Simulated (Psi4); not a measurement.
**SnNH4Cl (SMILES [NH2][SnH2][Cl]) at MP2/def2-SVP (Cholesky decomposition, core potential, density fitting for correlation, cholesky tolerance 1e-05, sweep point 7)**

What is the vertical ionisation energy of SnNH4Cl at MP2/def2-SVP (Cholesky decomposition, core potential, density fitting for correlation, cholesky tolerance 1e-05, sweep point 7)? Input form: a Python script.

The calculation is run with Psi4 1.11.

14 further runs of the same task are left out: 12 that didn't finish, 2 set aside as unsound or not needed. Runs told in other sessions of the task aren't counted.

## 1. The system as given

The species is SnNH4Cl (7 atoms), meant as a singlet with charge 0. SMILES: `[NH2][SnH2][Cl]`. The coordinates come from a PBE0-D4/def2-TZVP relaxation. This is one conformer, not always the lowest.

Bond lengths: N1–Sn2 2.002 Å, Sn2–Cl3 2.335 Å, N1–H4 1.009 Å, N1–H5 1.009 Å, Sn2–H6 1.700 Å, Sn2–H7 1.700 Å. Angles: N1–Sn2–Cl3 106.6°, N1–Sn2–H6 110.9°, N1–Sn2–H7 110.9°, Cl3–Sn2–H6 105.3°, Cl3–Sn2–H7 105.3°, Sn2–N1–H4 116.4°, Sn2–N1–H5 116.4°, H6–Sn2–H7 117.0°, H4–N1–H5 109.9°.

## 2. A single-point energy at MP2/def2-SVP (Cholesky decomposition, core potential, density fitting for correlation, cholesky tolerance 1e-05, sweep point 7)

clh4nsn.py

```python
import psi4

psi4.set_memory('1600 MB')
psi4.set_num_threads(1)
psi4.core.set_output_file('clh4nsn.out', False)

m = psi4.geometry("""
N     -0.972800    -0.020100    -0.835200
Sn     0.562300     0.041400     0.449100
Cl     0.846400    -2.133500     1.251000
H     -1.803500     0.485500    -0.566500
H     -0.756400     0.165200    -1.803000
H      0.172800     0.976800     1.814600
H      2.012400     0.416800    -0.355700
symmetry c1
""")

psi4.set_options({
    'puream': True,
    'scf_type': 'cd',
    'num_frozen_docc': 10,
    'cholesky_tolerance': 1e-05,
})

result, w = psi4.energy('mp2/def2-SVP', molecule=m, return_wfn=True)
print(f'mp2/def2-SVP energy: {result:.10f} Eh')
```

Run with:

```sh
$ python clh4nsn.py
```

clh4nsn.out, shortened:

```text
[...]
    !!!  WARNING: ECP capability is in beta. Please check occupations closely.  !!!
[...]
  Running in c1 symmetry.
[...]
  Nuclear repulsion =  186.923705781262044
[...]
  Multiplicity = 1
[...]
  Nalpha       = 25
  Nbeta        = 25
[...]
    Number of basis functions: 78
[...]
   @RHF iter   1:  -729.35227797155392   -2.01936e+00   6.26290e-03 DIIS/ADIIS
[...]
   @RHF iter  12:  -729.46531033698648   -1.36424e-12   2.11249e-09 DIIS
[...]
    Orbital Energies [Eh]
    ---------------------
    Doubly Occupied:
       1A   -104.756187     2A    -15.548306     3A    -10.518903
       4A     -7.993412     5A     -7.990985     6A     -7.990979
       7A     -5.898272     8A     -4.090302     9A     -4.087243
      10A     -4.086685    11A     -1.364628    12A     -1.360816
      13A     -1.356471    14A     -1.351935    15A     -1.350914
      16A     -1.101953    17A     -1.041610    18A     -0.677763
      19A     -0.651102    20A     -0.522878    21A     -0.487269
      22A     -0.478466    23A     -0.432262    24A     -0.424380
      25A     -0.404821
[...]
  @RHF Final Energy:  -729.46531033698648
   => Energetics <=
    Nuclear Repulsion Energy =            186.9237057812620435
    One-Electron Energy =               -1460.8409461605115212
    Two-Electron Energy =                 544.4519300422630295
    Total Energy =                       -729.4653103369864766
[...]
 Multipole Moments:
 ------------------------------------------------------------------------------------
     Multipole            Electronic (a.u.)      Nuclear  (a.u.)        Total (a.u.)
 ------------------------------------------------------------------------------------
 L = 1.  Multiply by 2.5417464519 to convert [e a0] to [Debye]
 Dipole X            :          8.2235317           -8.3750827           -0.1515510
 Dipole Y            :         27.6041282          -26.1362595            1.4678686
 Dipole Z            :         -0.1598019           -0.3481298           -0.5079317
 Magnitude           :                                                    1.5606411
[...]
```

The script printed:

```text
mp2/def2-SVP energy: -729.8856935035 Eh
```

Run time: 4.5 s. Hardware: 1 thread of Intel Xeon 6975P-C (Granite Rapids), shared host; peak memory 0.23 GiB.

## 3. The doublet cation, same level

run.py

```python
import psi4

psi4.set_memory(1600000000)
psi4.set_num_threads(1)
psi4.core.set_output_file('clh4nsn.out', False)

mol = psi4.geometry("""
1 2
N     -0.972800    -0.020100    -0.835200
Sn     0.562300     0.041400     0.449100
Cl     0.846400    -2.133500     1.251000
H     -1.803500     0.485500    -0.566500
H     -0.756400     0.165200    -1.803000
H      0.172800     0.976800     1.814600
H      2.012400     0.416800    -0.355700
units angstrom
symmetry c1
""")

psi4.set_options({
    'basis': 'def2-SVP',
    'reference': 'uhf',
    'puream': True,
    'scf_type': 'cd',
    'num_frozen_docc': 10,
    'cholesky_tolerance': 1e-05,
    'maxiter': 150,
    'guess': 'sap',
    'd_convergence': 1e-06,
    'orbital_optimizer_package': 'ooo',
})

result = psi4.energy("mp2", molecule=mol)
print(f'mp2 energy: {result:.10f} Eh')
```

Run with:

```sh
$ python run.py
```

clh4nsn.out, shortened:

```text
[...]
    !!!  WARNING: ECP capability is in beta. Please check occupations closely.  !!!
[...]
  Running in c1 symmetry.
[...]
  Nuclear repulsion =  186.923705781262044
[...]
  Multiplicity = 2
[...]
  Nalpha       = 25
  Nbeta        = 24
[...]
    Number of basis functions: 78
[...]
   @UHF iter   1:  -539.07393175037078   -5.39074e+02   2.64455e-01 ODA
[...]
   @UHF iter  17:  -729.15297466240099   -3.38252e-09   2.06680e-07 Converged
[...]
   @S^2 Observed:                7.594716706E-01
[...]
    Orbital Energies [Eh]
    ---------------------
    Alpha Occupied:
       1A   -104.938627     2A    -15.948819     3A    -10.700265
       4A     -8.175019     5A     -8.171847     6A     -8.171756
       7A     -6.115239     8A     -4.309224     9A     -4.304341
      10A     -4.300793    11A     -1.600435    12A     -1.577962
      13A     -1.571010    14A     -1.566731    15A     -1.566675
      16A     -1.496002    17A     -1.219164    18A     -1.014255
      19A     -0.961288    20A     -0.896694    21A     -0.785233
      22A     -0.676269    23A     -0.645669    24A     -0.608749
      25A     -0.597954
    Alpha Virtual:
[...]
  @UHF Final Energy:  -729.15297466239895
   => Energetics <=
    Nuclear Repulsion Energy =            186.9237057812620435
    One-Electron Energy =               -1449.4381064524729936
    Two-Electron Energy =                 533.3614260088120318
    Total Energy =                       -729.1529746623989467
  UHF NO Occupations:
  HONO-2 :   23  A 1.9990148
  HONO-1 :   24  A 1.9976316
  HONO-0 :   25  A 1.0000000
  LUNO+0 :   26  A 0.0023684
  LUNO+1 :   27  A 0.0009852
[...]
 Multipole Moments:
 ------------------------------------------------------------------------------------
     Multipole            Electronic (a.u.)      Nuclear  (a.u.)        Total (a.u.)
 ------------------------------------------------------------------------------------
 L = 1.  Multiply by 2.5417464519 to convert [e a0] to [Debye]
 Dipole X            :          6.4491298           -8.3750827           -1.9259529
 Dipole Y            :         28.0612644          -26.1362595            1.9250048
 Dipole Z            :         -1.7806503           -0.3481298           -2.1287801
 Magnitude           :                                                    3.4563916
[...]
```

On the terminal:

```text
mp2 energy: -729.5292644929 Eh
```

Run time: 5.7 s. Hardware: 1 thread of Intel Xeon 6975P-C (Granite Rapids), shared host; peak memory 0.2 GiB.

## 4. What came out

At MP2/def2-SVP (Cholesky decomposition, core potential, density fitting for correlation, cholesky tolerance 1e-05, sweep point 7), 10 core orbitals frozen:

| quantity | value |
| --- | --- |
| singlet SnNH4Cl: total energy | -729.88569 Eh |
| singlet SnNH4Cl: HOMO energy (Hartree–Fock orbitals) | -11.02 eV |
| singlet SnNH4Cl: LUMO energy (Hartree–Fock orbitals) | 3.07 eV |
| singlet SnNH4Cl: HOMO–LUMO gap (Hartree–Fock orbitals) | 14.08 eV |
| singlet SnNH4Cl: correlation energy (10 core orbitals frozen) | -420.4 mEh |
| doublet cation: total energy | -729.52926 Eh |
| doublet cation: HOMO energy (Hartree–Fock orbitals) (highest over α and β) | -16.24 eV |
| doublet cation: LUMO energy (Hartree–Fock orbitals) (lowest over α and β) | -6.49 eV |
| doublet cation: correlation energy (10 core orbitals frozen) | -376.3 mEh |
| doublet cation: ⟨S²⟩ of the reference determinant | 0.759 |
| vertical ionisation energy (to the doublet cation) | 9.699 eV |

Removing an electron at fixed nuclei costs 9.70 eV (936 kJ/mol).
